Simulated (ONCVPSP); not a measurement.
# Lutetium: generating and testing an ONCV potential

Aim: build the potential from the settings below, then test how well it stands in for the atom: other configurations, scattering, ghost states and the plane-wave cutoff that it needs.

Method: ONCVPSP 4.0.1.1 (patched build), LDA (Perdew-Wang 92), scalar-relativistic.

### Step 1. The design

The settings as typed:

| Property | Result |
| --- | --- |
| element | lutetium (Lu, Z = 71) |
| type | optimised norm-conserving Vanderbilt (ONCV) |
| frozen core | [Kr] 4d10 |
| valence charge | 25 |
| reference configuration | 4f14 5s2 5p6 5d1 6s2 |
| partial waves | 5s+6s: rc 1.60 bohr, ncon 5, nbas 9, qcut 6.7 1/bohr, 2 projectors; 5p: rc 1.35 bohr, ncon 5, nbas 8, qcut 7.2 1/bohr, 2 projectors, debl 1.5 Ha; 5d: rc 3.05 bohr, ncon 4, nbas 9, qcut 4.2 1/bohr, 3 projectors, debl 3.5 Ha; 4f: rc 1.15 bohr, ncon 5, nbas 10, qcut 13.6 1/bohr, 2 projectors, debl 3.8 Ha |
| local potential | polynomial inside 0.95 bohr (lpopt 5, dvloc0 -1 Ha) |
| core correction | Teter function, fcfact 5, rcfact 1.45 |

An earlier all-electron run gives the scale for the radii.

All-electron outer shells of the reference configuration (LDA (PZ), scalar-relativistic, ld1.x):

| shell | level (eV) | outermost node (bohr) | outermost maximum (bohr) |
| --- | --- | --- | --- |
| 4d | -191.71 | 0.23 | 0.48 |
| 5s | -61.19 | 0.57 | 1.04 |
| 5p | -31.78 | 0.61 | 1.19 |
| 4f | -9.81 | – | 0.47 |
| 6s | -4.81 | 1.41 | 3.00 |
| 5d | -1.92 | 0.68 | 1.84 |
| 6p | -1.40 | 1.73 | 4.32 |

### Step 2. Generation

The input, Lu.dat:

```
# ATOM AND REFERENCE CONFIGURATION
# atsym  z   nc   nv     iexc    psfile
  Lu 71.00    9    5  -001012      upf
#
#   n    l    f
    1    0    2.00
    2    0    2.00
    2    1    6.00
    3    0    2.00
    3    1    6.00
    3    2   10.00
    4    0    2.00
    4    1    6.00
    4    2   10.00
    4    3   14.00
    5    0    2.00
    5    1    6.00
    5    2    1.00
    6    0    2.00
#
# PSEUDOPOTENTIAL AND OPTIMIZATION
# lmax
    3
#
#   l,   rc,      ep,       ncon, nbas, qcut
    0    1.60    0.00    5    9    6.70
    1    1.35    0.00    5    8    7.20
    2    3.05    0.00    4    9    4.20
    3    1.15    0.00    5   10   13.60
#
# LOCAL POTENTIAL
# lloc, lpopt,  rc(5),   dvloc0
    4    5    0.95   -1.00
#
# VANDERBILT-KLEINMAN-BYLANDER PROJECTORs
# l, nproj, debl
    0    2    3.00
    1    2    1.50
    2    3    3.50
    3    2    3.80
#
# MODEL CORE CHARGE
# icmod, fcfact, rcfact
    3    5.00    1.45
#
# LOG DERIVATIVE ANALYSIS
# epsh1, epsh2, depsh
   -4.00    5.00    0.02
#
# OUTPUT GRID
# rlmax, drl
    6.00    0.01
#
# TEST CONFIGURATIONS
# ncnf
    4
# nvcnf
#   n    l    f
    5
    4    3   14.00
    5    0    2.00
    5    1    6.00
    5    2    1.00
    6    0    1.00
#
    5
    4    3   14.00
    5    0    2.00
    5    1    6.00
    5    2    1.00
    6    0    0.00
#
    5
    4    3   14.00
    5    0    2.00
    5    1    6.00
    5    2    0.00
    6    0    0.00
#
    5
    4    3   14.00
    5    0    1.00
    5    1    6.00
    5    2    1.00
    6    0    2.00
#
```

Command:

```bash
$ oncvpsp.x < Lu.dat > Lu.out
```

Output in Lu.out (without the consistency checks and plot data):

```text
ONCVPSP  (Optimized Norm-Conservinng Vanderbilt PSeudopotential)
scalar-relativistic version 4.0.1.1, modified

#   n    l    f        energy (Ha)
    1    0    2.00    -2.3222440E+03
    2    0    2.00    -3.9534229E+02
    2    1    6.00    -3.4792501E+02
    3    0    2.00    -8.9572472E+01
    3    1    6.00    -7.5345648E+01
    3    2   10.00    -5.8237696E+01
    4    0    2.00    -1.7807211E+01
    4    1    6.00    -1.3136714E+01
    4    2   10.00    -7.0452160E+00
    4    3   14.00    -3.6053176E-01
    5    0    2.00    -2.2489255E+00
    5    1    6.00    -1.1681500E+00
    5    2    1.00    -7.0436066E-02
    6    0    2.00    -1.7645374E-01

Reference configufation results
  iterations    35
  all-electron total energy (Ha)   -1.45545224D+04

Begin loop to  construct optimized pseudo wave functions
and semi-local pseudopoentials for all angular momenta

Calculating optimized projector #   1

 for l=   0

    Fraction of norm inside rc  0.865391
    Optimizing pswf for qcut=   6.69 a_B^-1,  ecut=  22.39 Ha
    Residual kinetic energy error=  4.11D-04 Ha

    Energy error per electron        Cutoff
         Ha          eV             Ha
         0.01000     0.27211       16.37
         0.00100     0.02721       20.54
         0.00010     0.00272       61.14
         0.00001     0.00027       89.69

Calculating optimized projector #   2

 for l=   0

    Fraction of norm inside rc  0.038712
    Optimizing pswf for qcut=   6.69 a_B^-1,  ecut=  22.39 Ha
    Residual kinetic energy error=  8.38D-05 Ha

    Energy error per electron        Cutoff
         Ha          eV             Ha
         0.01000     0.27211       12.37
         0.00100     0.02721       17.87
         0.00010     0.00272       22.34
         0.00001     0.00027       47.93

   Wellstate for l =  1  n =  6
     eigenvalue =   0.3318
     asymptotic potential =   0.8318
     half-point radius =  3.6931

Calculating optimized projector #   1

 for l=   1

    Fraction of norm inside rc  0.516559
    Optimizing pswf for qcut=   7.20 a_B^-1,  ecut=  25.93 Ha
    Residual kinetic energy error=  1.62D-03 Ha

    Energy error per electron        Cutoff
         Ha          eV             Ha
         0.01000     0.27211       20.08
         0.00100     0.02721       28.08
         0.00010     0.00272       84.53
         0.00001     0.00027      103.43

Calculating optimized projector #   2

 for l=   1

    Fraction of norm inside rc  0.085938
    Optimizing pswf for qcut=   7.20 a_B^-1,  ecut=  25.93 Ha
    Residual kinetic energy error=  5.31D-04 Ha

    Energy error per electron        Cutoff
         Ha          eV             Ha
         0.01000     0.27211       15.35
         0.00100     0.02721       23.71
         0.00010     0.00272       76.35
         0.00001     0.00027      135.82

   Wellstate for l =  2  n =  9
     eigenvalue =   3.4296
     asymptotic potential =   3.9296
     half-point radius =  5.3649

   Wellstate for l =  2  n = 11
     eigenvalue =   6.9296
     asymptotic potential =   7.4296
     half-point radius =  5.1751

Calculating optimized projector #   1

 for l=   2

    Fraction of norm inside rc  0.640364
    Optimizing pswf for qcut=   4.21 a_B^-1,  ecut=   8.85 Ha
    Residual kinetic energy error=  3.01D-05 Ha

    Energy error per electron        Cutoff
         Ha          eV             Ha
         0.01000     0.27211        5.32
         0.00100     0.02721        6.88
         0.00010     0.00272        8.35
         0.00001     0.00027       16.64

Calculating optimized projector #   2

 for l=   2

    Fraction of norm inside rc  0.162760
    Optimizing pswf for qcut=   4.21 a_B^-1,  ecut=   8.85 Ha
    Residual kinetic energy error=  5.09D-03 Ha

    Energy error per electron        Cutoff
         Ha          eV             Ha
         0.01000     0.27211        8.24
         0.00100     0.02721       19.88
         0.00010     0.00272       40.90
         0.00001     0.00027       50.48

Calculating optimized projector #   3

 for l=   2

    Fraction of norm inside rc  0.127017
    Optimizing pswf for qcut=   4.21 a_B^-1,  ecut=   8.85 Ha
    Residual kinetic energy error=  4.64D-01 Ha

    Energy error per electron        Cutoff
         Ha          eV             Ha
         0.01000     0.27211       14.40
         0.00100     0.02721       45.76
         0.00010     0.00272       52.60
         0.00001     0.00027       64.45

   Wellstate for l =  3  n =  6
     eigenvalue =   3.4395
     asymptotic potential =   3.9395
     half-point radius =  2.7595

Calculating optimized projector #   1

 for l=   3

    Fraction of norm inside rc  0.872410
    Optimizing pswf for qcut=  13.59 a_B^-1,  ecut=  92.29 Ha
    Residual kinetic energy error=  1.66D-03 Ha

    Energy error per electron        Cutoff
         Ha          eV             Ha
         0.01000     0.27211       83.02
         0.00100     0.02721      113.26
         0.00010     0.00272      305.19
         0.00001     0.00027      341.85

Calculating optimized projector #   2

 for l=   3

    Fraction of norm inside rc  0.070778
    Optimizing pswf for qcut=  13.59 a_B^-1,  ecut=  92.29 Ha
    Residual kinetic energy error=  1.90D-03 Ha

    Energy error per electron        Cutoff
         Ha          eV             Ha
         0.01000     0.27211       81.98
         0.00100     0.02721      100.78
         0.00010     0.00272      332.61
         0.00001     0.00027      389.51

Construct Vanderbilt / Kleinmman-Bylander projectors

B matrix Hermiticity error, ll=   0
   1   2    2.2110E-04

  Orthonormal projector coefficients  1.9540E+01  2.1173E+00

B matrix Hermiticity error, ll=   1
   1   2    1.9149E-04

  Orthonormal projector coefficients  1.6325E+01  3.7782E+00

B matrix Hermiticity error, ll=   2
   1   2   -1.2386E-04
   1   3   -3.2528E-04
   2   3   -1.7772E-04

  Orthonormal projector coefficients  6.9483E+00 -3.6713E+00 -8.5138E-01

B matrix Hermiticity error, ll=   3
   1   2   -8.9243E-04

  Orthonormal projector coefficients -2.0466E+01 -8.0438E+00

Model core correction analysis
  based on d2Exc/dn_idn_j

d2excae - all-electron derivatives

   -2.077374D-02   -1.162492D-02   -8.661729D-03   -2.472026D-03
   -1.061760D-03
   -1.162479D-02   -2.427625D-02   -2.149248D-02   -7.070892D-03
   -1.794307D-03
   -8.661615D-03   -2.149245D-02   -2.197969D-02   -1.034716D-02
   -3.427832D-03
   -2.471969D-03   -7.070886D-03   -1.034705D-02   -1.649625D-02
   -1.673060D-02
   -1.061695D-03   -1.794262D-03   -3.427517D-03   -1.672647D-02
   -2.371730D-02

d2excps - pseudofunction derivatives with no core correction

   -3.906949D-02   -1.704710D-02   -1.113908D-02   -2.296029D-03
   -1.513938D-03
   -1.704706D-02   -2.571442D-02   -2.294457D-02   -6.814586D-03
   -1.878256D-03
   -1.113901D-02   -2.294455D-02   -2.334695D-02   -1.040961D-02
   -3.492196D-03
   -2.295967D-03   -6.814550D-03   -1.040943D-02   -1.747356D-02
   -1.699112D-02
   -1.513887D-03   -1.878215D-03   -3.491884D-03   -1.698706D-02
   -2.370235D-02

rms 2nd derivative error    4.077689E-03

rmatch, rhocmatch    0.6227   75.9523

Teter function model core charge with specified parameters

d2excps - pseudofunction derivatives with core correction

   -2.355750D-02   -1.278524D-02   -9.060025D-03   -2.133479D-03
   -1.160254D-03
   -1.278514D-02   -2.290639D-02   -2.119879D-02   -6.639770D-03
   -1.685778D-03
   -9.059912D-03   -2.119872D-02   -2.220744D-02   -1.028800D-02
   -3.378638D-03
   -2.133412D-03   -6.639723D-03   -1.028782D-02   -1.745790D-02
   -1.698026D-02
   -1.160190D-03   -1.685730D-03   -3.378324D-03   -1.697620D-02
   -2.368815D-02

rms 2nd derivative error    7.633185E-04

Pseudoatom total energy -262.570136

Diagnostic tests using Vanderbilt-Kleinman-Bylander pseudopotentials
  1 or more projectors used as specified by nproj input data

   l    rcore       rmatch      e in        delta e   norm test  slope test

   0   1.6023150   1.6509648  -2.2489255   0.0000057   1.0001955   1.0002033
   0   1.6023150   1.6509648  -0.1764537   0.0000043   1.0000603   1.0000472

   1   1.3552033   1.3963502  -1.1681500  -0.0000137   1.0001235   1.0001571
   1   1.3552033   1.3963502   0.3318500   0.0000022   1.0003736   1.0003736

   2   3.0572420   3.1500665  -0.0704361  -0.0000005   0.9999157   0.9999120
   2   3.0572420   3.1500665   3.4295639   0.0000343   1.0006096   1.0006096
   2   3.0572420   3.1500665   6.9295639   0.0000577   1.0005534   1.0005534

   3   1.1530787   1.1880887  -0.3605318  -0.0000009   1.0003827   1.0003783
   3   1.1530787   1.1880887   3.4394682   0.0002329   1.0004658   1.0004658

 Testing for bound ghosts
   n   l    E NL Schr. Eq   E Basis Diag.   E Cutoff

       0                       -4.469325    136.25  WARNING - GHOST(-)
   1   0       -2.248920       -2.248914    136.25
   2   0       -0.176449       -0.065102    136.25

   2   1       -1.168164       -1.166471    164.30

   3   2       -0.070437       -0.069253     59.27

   4   3       -0.360533       -0.358864    459.75

 Testing for highly-localized positive-energy ghosts
       l    <radius>/rc     E Basis Diag.   E Cutoff

       1        0.587807        5.817852    164.30  WARNING - GHOST(+)

       2        0.713544        4.944548     59.27  WARNING - GHOST(+)

Test configuration 0

   n   l     f        eae           eps        diff
   1   0  2.0000-2322.24401022
   2   0  2.0000 -395.34228848
   2   1  6.0000 -347.92501309
   3   0  2.0000  -89.57247164
   3   1  6.0000  -75.34564769
   3   2 10.0000  -58.23769575
   4   0  2.0000  -17.80721084
   4   1  6.0000  -13.13671423
   4   2 10.0000   -7.04521596
   4   3 14.0000   -0.36053176   -0.36053266   -9.00D-07
   5   0  2.0000   -2.24892546   -2.24891974    5.72D-06
   5   1  6.0000   -1.16815000   -1.16816371   -1.37D-05
   5   2  1.0000   -0.07043607   -0.07043653   -4.63D-07
   6   0  2.0000   -0.17645374   -0.17644941    4.33D-06

    Total energies and differences
      AE_ref= -1.45545224D+04  AE_tst= -1.45545224D+04  dif=  0.00D+00
      PS_ref= -2.62570136D+02  PS_tst= -2.62570136D+02  dif=  1.69D-10
      PSP excitation error= -1.69D-10

Test configuration 1

   n   l     f        eae           eps        diff
   1   0  2.0000-2322.49614261
   2   0  2.0000 -395.59307610
   2   1  6.0000 -348.17588186
   3   0  2.0000  -89.82281285
   3   1  6.0000  -75.59599748
   3   2 10.0000  -58.48803200
   4   0  2.0000  -18.05772098
   4   1  6.0000  -13.38727143
   4   2 10.0000   -7.29579074
   4   3 14.0000   -0.61103807   -0.61245187   -1.41D-03
   5   0  2.0000   -2.49978244   -2.50053480   -7.52D-04
   5   1  6.0000   -1.41861509   -1.41917071   -5.56D-04
   5   2  1.0000   -0.29946082   -0.29957807   -1.17D-04
   6   0  1.0000   -0.38539707   -0.38539928   -2.22D-06

    Total energies and differences
      AE_ref= -1.45545224D+04  AE_tst= -1.45542440D+04  dif=  2.78D-01
      PS_ref= -2.62570136D+02  PS_tst= -2.62291692D+02  dif=  2.78D-01
      PSP excitation error= -6.12D-05

Test configuration 2

   n   l     f        eae           eps        diff
   1   0  2.0000-2322.79349022
   2   0  2.0000 -395.88840786
   2   1  6.0000 -348.47135001
   3   0  2.0000  -90.11703373
   3   1  6.0000  -75.89023649
   3   2 10.0000  -58.78231465
   4   0  2.0000  -18.35232717
   4   1  6.0000  -13.68200396
   4   2 10.0000   -7.59062942
   4   3 14.0000   -0.90571915   -0.90891729   -3.20D-03
   5   0  2.0000   -2.79517797   -2.79681734   -1.64D-03
   5   1  6.0000   -1.71226455   -1.71351036   -1.25D-03
   5   2  1.0000   -0.56362515   -0.56380978   -1.85D-04

    Total energies and differences
      AE_ref= -1.45545224D+04  AE_tst= -1.45537455D+04  dif=  7.77D-01
      PS_ref= -2.62570136D+02  PS_tst= -2.61792965D+02  dif=  7.77D-01
      PSP excitation error= -2.57D-04

Test configuration 3

psatom: WARNING lschvkbb convergence error n,l,iter=   3   2   3
ea(ii),et,emin,emax -7.043653E-02 -7.748018E-02 -7.748018E-02 -7.748018E-02
run_config: WARNING for fully non-local PS atom, stg. 1
 WARNING no output for configuration 4

Test configuration 4

   n   l     f        eae           eps        diff
   1   0  2.0000-2322.76553011
   2   0  2.0000 -395.84534722
   2   1  6.0000 -348.42961040
   3   0  2.0000  -90.06002229
   3   1  6.0000  -75.83346290
   3   2 10.0000  -58.72659998
   4   0  2.0000  -18.30162817
   4   1  6.0000  -13.63285789
   4   2 10.0000   -7.54250892
   4   3 14.0000   -0.84945409   -0.85875332   -9.30D-03
   5   0  1.0000   -2.71630036   -2.72003084   -3.73D-03
   5   1  6.0000   -1.60855237   -1.61161817   -3.07D-03
   5   2  1.0000   -0.40516789   -0.40054623    4.62D-03
   6   0  2.0000   -0.43818494   -0.43875289   -5.68D-04

    Total energies and differences
      AE_ref= -1.45545224D+04  AE_tst= -1.45520499D+04  dif=  2.47D+00
      PS_ref= -2.62570136D+02  PS_tst= -2.60093863D+02  dif=  2.48D+00
      PSP excitation error= -3.75D-03
```

Wall time 5.6 s (1 thread of Intel Xeon 6975P-C, shared host).

Partial waves on a coarse radial grid (AE all-electron, PS pseudo):

| r (bohr) | 5d AE | 5d PS | 4f AE | 4f PS |
| --- | --- | --- | --- | --- |
| 0.152 | 0.1347 | 0.0017 | 0.3493 | 0.0345 |
| 0.305 | -0.1570 | 0.0132 | 0.9897 | 0.3789 |
| 0.458 | -0.2270 | 0.0422 | 1.1908 | 1.0504 |
| 0.610 | -0.0909 | 0.0920 | 1.1132 | 1.4026 |
| 0.762 | 0.0948 | 0.1621 | 0.9528 | 1.1843 |
| 0.915 | 0.2615 | 0.2481 | 0.7877 | 0.8251 |
| 1.068 | 0.3895 | 0.3416 | 0.6433 | 0.6432 |
| 1.220 | 0.4796 | 0.4323 | 0.5244 | 0.5242 |
| 1.372 | 0.5392 | 0.5115 | 0.4281 | 0.4279 |
| 1.525 | 0.5756 | 0.5730 | 0.3501 | 0.3500 |
| 1.678 | 0.5946 | 0.6132 | 0.2875 | 0.2874 |
| 1.830 | 0.6009 | 0.6322 | 0.2375 | 0.2374 |
| 1.982 | 0.5984 | 0.6331 | 0.1970 | 0.1969 |
| 2.135 | 0.5895 | 0.6201 | 0.1639 | 0.1638 |
| 2.288 | 0.5763 | 0.5983 | 0.1370 | 0.1369 |
| 2.440 | 0.5604 | 0.5729 | 0.1150 | 0.1150 |
| 2.592 | 0.5426 | 0.5478 | 0.0969 | 0.0969 |
| 2.745 | 0.5236 | 0.5249 | 0.0819 | 0.0818 |
| 2.898 | 0.5039 | 0.5041 | 0.0694 | 0.0693 |
| 3.050 | 0.4841 | 0.4842 | 0.0590 | 0.0590 |
| 3.202 | 0.4643 | 0.4643 | 0.0503 | 0.0503 |
| 3.355 | 0.4445 | 0.4445 | 0.0430 | 0.0429 |
| 3.508 | 0.4249 | 0.4250 | 0.0367 | 0.0367 |
| 3.660 | 0.4059 | 0.4060 | 0.0315 | 0.0315 |
| 3.812 | 0.3874 | 0.3874 | 0.0271 | 0.0271 |
| 3.965 | 0.3692 | 0.3692 | 0.0233 | 0.0233 |

Densities times 4π (e/bohr³); a dash where the program caps the true core:

| r (bohr) | pseudo valence | true core | model core |
| --- | --- | --- | --- |
| 0.152 | 0.9863 | – | 347.1 |
| 0.458 | 75.98 | 221.2 | 164.7 |
| 0.762 | 40.23 | 23.78 | 32.95 |
| 1.068 | 11.94 | 1.526 | 1.705 |
| 1.372 | 5.087 | 0.1009 | 0.0006149 |
| 1.678 | 2.008 | 0.006988 | 0.001701 |
| 1.982 | 0.8377 | 0.000523 | 0.0003624 |
| 2.288 | 0.3969 | 4.018e-05 | 3.946e-06 |
| 2.592 | 0.2231 | 3.239e-06 | 1.149e-05 |
| 2.898 | 0.1437 | 2.942e-07 | 0 |
| 3.202 | 0.09988 | 0 | 0 |
| 3.508 | 0.07115 | 0 | 0 |
| 3.812 | 0.05103 | 0 | 0 |

### Step 3. The configuration tests of the same run

1 test gave no usable energy difference (4f14 5s2 5p6 5d0 6s0).

The tests as a table, with energies relative to 4f14 5s2 5p6 5d1 6s2.

| valence configuration | charge | ΔE all-electron (eV) | error AE − PS (meV) |
| --- | --- | --- | --- |
| 4f14 5s2 5p6 5d1 6s1 | +1 | 7.575 | -1.7 |
| 4f14 5s2 5p6 5d1 6s0 | +2 | 21.141 | -7.0 |
| 4f14 5s1 5p6 5d1 6s2 | +1 | 67.281 | -102 |

### Step 4. Logarithmic derivatives

Taken from the files of the generation run. The phase is arctan(r·R′/R) of the radial function R, unwrapped, with energies in Ha. A pole is an energy at which the radial function vanishes at the test radius. The pseudo phase is shifted by a multiple of π to meet the all-electron one at the reference energy. Levels narrower than the energy grid can be missing from the poles. The last column is the largest difference on the grid between −0.5 and +0.5 Ha.

| channel | radius (bohr) | reference (Ha) | poles AE | poles PS | window around the reference with phases within 0.05 rad (Ha) | largest difference near zero (rad) |
| --- | --- | --- | --- | --- | --- | --- |
| s | 1.62 | -0.18 | -1.30 | -1.30 | the whole range | 0.000 |
| p | 1.37 | -1.17 | 2.32 | 2.31 | below 4.9 | 0.000 |
| d | 3.09 | -0.07 | 0.19, 2.40 | 0.19, 2.39, 4.97 | below 3.8 | 0.002 |
| f | 1.17 | -0.36 | 0.36 | 0.36 | the whole range | 0.000 |

Phases (rad) along the scan:

| E (Ha) | d AE | d PS | s AE | s PS |
| --- | --- | --- | --- | --- |
| -3.98 | 1.441 | 1.440 | 0.969 | 0.970 |
| -3.50 | 1.431 | 1.430 | 0.645 | 0.645 |
| -3.02 | 1.418 | 1.418 | -0.216 | -0.216 |
| -2.54 | 1.401 | 1.401 | -1.054 | -1.054 |
| -2.06 | 1.378 | 1.378 | -1.371 | -1.371 |
| -1.58 | 1.343 | 1.342 | -1.516 | -1.516 |
| -1.10 | 1.279 | 1.278 | -1.604 | -1.604 |
| -0.62 | 1.106 | 1.105 | -1.670 | -1.670 |
| -0.14 | -0.705 | -0.706 | -1.730 | -1.730 |
| 0.34 | -1.704 | -1.706 | -1.793 | -1.793 |
| 0.82 | -2.441 | -2.459 | -1.867 | -1.867 |
| 1.30 | -4.321 | -4.328 | -1.969 | -1.969 |
| 1.78 | -4.591 | -4.593 | -2.130 | -2.130 |
| 2.26 | -4.691 | -4.692 | -2.424 | -2.424 |
| 2.74 | -4.766 | -4.767 | -2.980 | -2.982 |
| 3.22 | -4.868 | -4.869 | -3.655 | -3.658 |
| 3.70 | -5.244 | -5.250 | -4.068 | -4.071 |
| 4.18 | -7.389 | -7.436 | -4.280 | -4.282 |
| 4.66 | -7.697 | -7.734 | -4.400 | -4.402 |

### Step 5. Plane-wave cutoff and ghosts

From the same output: the cutoffs (Ha) at which the residual kinetic energy of the hardest occupied pseudo-wave falls to 1 and 0.1 mHa per electron are 113 Ha and 305 Ha.

The program's own ghost test: GHOST(-) flagged for s at -121.6 eV; GHOST(+) flagged for p at 158.3 eV, d at 134.5 eV.

Cutoff (Ha) at which the first wave of each channel reaches a given error (Ha per electron):

| error | s | p | d | f |
| --- | --- | --- | --- | --- |
| 1.0e-02 | 16.4 | 20.1 | 5.3 | 83.0 |
| 3.2e-03 | 18.5 | 23.8 | 6.2 | 88.8 |
| 1.0e-03 | 20.5 | 28.1 | 6.9 | 113.3 |
| 3.2e-04 | 24.2 | 50.9 | 7.5 | 236.9 |
| 1.0e-04 | 61.1 | 84.5 | 8.4 | 305.2 |
| 3.2e-05 | 82.1 | 95.2 | 9.6 | 325.5 |
| 1.0e-05 | 89.7 | 103.4 | 16.6 | 341.8 |

### Step 6. Outcome

```
                                                quantity                                                 value
  cutoffs for 1 and 0.1 mHa per electron, occupied waves                                     113 Ha and 305 Ha
                                            bound ghosts                                       s at -121.62 eV
                                          GHOST(+) flags                              p at 158 eV, d at 135 eV
                            largest test error (AE − PS)  -102 meV, for 4f14 5s1 5p6 5d1 6s2 (1 test unsolved)
largest phase difference near zero energy, channels read                                             0.002 rad
 rms error of d²Exc/dn², without and with the model core                                     4.08 and 0.76 mHa
```

A bound ghost (s) makes it unfit for use: electrons can fall into a state that the atom doesn't have. The worst unpolarised test, 4f14 5s1 5p6 5d1 6s2, is off by 102 meV on 67.3 eV; by total energies transferability rates as fair for so large an energy. That test lies far up in energy; among those under 40 eV, nearer to bonding, the largest error is 7.0 meV. Of the tests 1 gave no usable energy difference, which is a warning in itself. It counts as very hard, with 113 Ha needed at the looser tolerance. The tighter tolerance needs 305 Ha, and converged work needs a cutoff nearer that. At the looser tolerance the 4f wave is the slowest; 5p needs 28 Ha. Near zero energy the phases of the channels with partial waves agree within 0.002 rad. The program also flags highly localised states, GHOST(+) (p, d).
